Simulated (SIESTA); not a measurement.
MgO2:

```xyz
3
Lattice="1.6048 0.9265 3.4940 -1.6048 0.9265 3.4940 0.0000 -1.8530 3.4940" Properties=species:S:1:pos:R:3 pbc="T T T"
Mg    0.0000    0.0000    0.0000
O     0.0000    0.0000    5.9874
O     0.0000    0.0000    4.4945
```

The cell comes from a database or a generator and needn't be the stable form of this composition.

```yaml
Program: SIESTA 5.4.2
Task: single point
Functional: PBEsol
Potentials_or_basis: PseudoDojo 0.4 standard (PBEsol files)
Basis: DZP (energy shift 0.003 Ry; two zetas on semicore shells)
Grid_cutoff: 800 Ry
Energy_shift: 0.003 Ry
k_mesh: 10 × 10 × 10
Occupations: fermi-dirac, width 0.05 eV
Spin: no spin polarisation
```

On this cell: pressure -2.0 GPa; largest force 0.104 eV/Å; band gap on the k mesh 2.11 eV, direct.

The same run follows on a disturbed copy (atoms moved at random, drawn with an rms of 0.05 Å):

```
Mg O
1.0
     1.60476    0.92651    3.49398
    -1.60476    0.92651    3.49398
     0.00000   -1.85302    3.49398
Mg O
1 2
Direct
  0.01111 0.99669 0.99658
  0.58252 0.57440 0.55842
  0.43034 0.42537 0.43641
```

Q: What changes?

A: The energy moves by +2.0 meV/atom; pressure -1.6 GPa; largest force 0.283 eV/Å; band gap on the k mesh 2.14 eV, direct.

Forces on the atoms (eV/Å):
```
Mg  -0.100 -0.027 -0.020
O    0.038 -0.143  0.233
O    0.063  0.170 -0.218
```

Stress tensor (GPa, compression positive):
```
-1.99 -0.12  0.07
-0.12  0.45  0.87
 0.07  0.87 -3.38
```

Caveats: the basis of atomic orbitals isn't converged, which shifts pressures, moduli and gaps.

A k mesh can miss the band edges.

Of two timed runs behind this (PBEsol single point; inputs of 3 atoms), the shorter needed 51 s of wall time and the longer 54 s, on one thread of Arm Neoverse V1. Launch command: `siesta MgO2.fdf > MgO2.out 2>&1`. The hosts were shared, so the times are rough.
